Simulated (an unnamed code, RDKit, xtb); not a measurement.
**Isomers of C5H7FOS, a sample narrowed down**

A sample of isomers of C5H7FOS is drawn. Aim: find which of them has the lowest free energy at 298.15 K, then its properties. The sample is small against all isomers, and the most stable one of this formula need not be in it.

Plan: many cheap relaxations first (GFN2-xTB), then density-functional screening, relaxation at PBE-D3(BJ)/def2-SVP, vibrations (at GFN2-xTB) and a final energy. The numbers are computed, not measured.

## (1) Possible bonding patterns

Isomers were taken from a list of plausible structures; this is a sample, not all of them. That gives 14 candidates.

```csv
label,SMILES,spin
c006,C[C@@]1(S)C(=O)C[C@@H]1F,singlet
c053,CSC1=CO[C@H](F)C1,singlet
c075,C[C@@H]1C(F)=C1[S@](C)=O,singlet
c114,C#C[C@@H](F)C[S@](C)=O,singlet
c234,CC(=O)[C@@]1(S)C[C@H]1F,singlet
c346,CC1=C(F)[S@](=O)CC1,singlet
c365,C[C@@H]1C[S@](=O)C=C1F,singlet
c379,CS/C=C(/F)CC=O,singlet
c397,C=COCC(=S)CF,singlet
c535,C[S@](=O)C1=C(CF)C1,singlet
c718,COCSC1=C(F)C1,singlet
c738,C#C[C@@H](F)C[S@@](C)=O,singlet
c841,CSC1=CC[C@H](F)O1,singlet
c973,CC(=O)[C@@]1(S)C[C@@H]1F,singlet
```

Candidates are built by distance geometry, with a force field where one applies, in up to four conformers (letters a to d).

Q: Predict the outcome of this search (final energies at CCSD(T)/def2-SVP + MP2/def2-TZVPP - MP2/def2-SVP).

| quantity | value |
| --- | --- |
| lowest structure found | CSC1=CC[C@H](F)O1, singlet |
| next finalist | CSC1=CO[C@H](F)C1, singlet, 1.5 kcal/mol higher in G |
| share at equilibrium, among the finalists | 91.6 % |

`CSC1=CC[C@H](F)O1` comes out lowest. The margin, 1.5 kcal/mol, is modest. GFN2-xTB, HF/STO-3G, r2SCAN-D4/def2-SVP, PBE-D3(BJ)/def2-SVP and HF/def2-SVP already put its bonding pattern lowest among the structures in one piece; MP2/def2-SVP favours the singlet C[C@@]1(S)C(=O)C[C@@H]1F. 2 minima inside the window were never screened. The search is not exhaustive (a finite list of starts, one conformer a finalist), so a lower isomer can't be ruled out. Only 14 drawn patterns were tried, so whole families of isomers are missing, and the result ranks this sample alone. The lowest isomer need not be the one that is made and kept in a bottle, which depends on barriers.
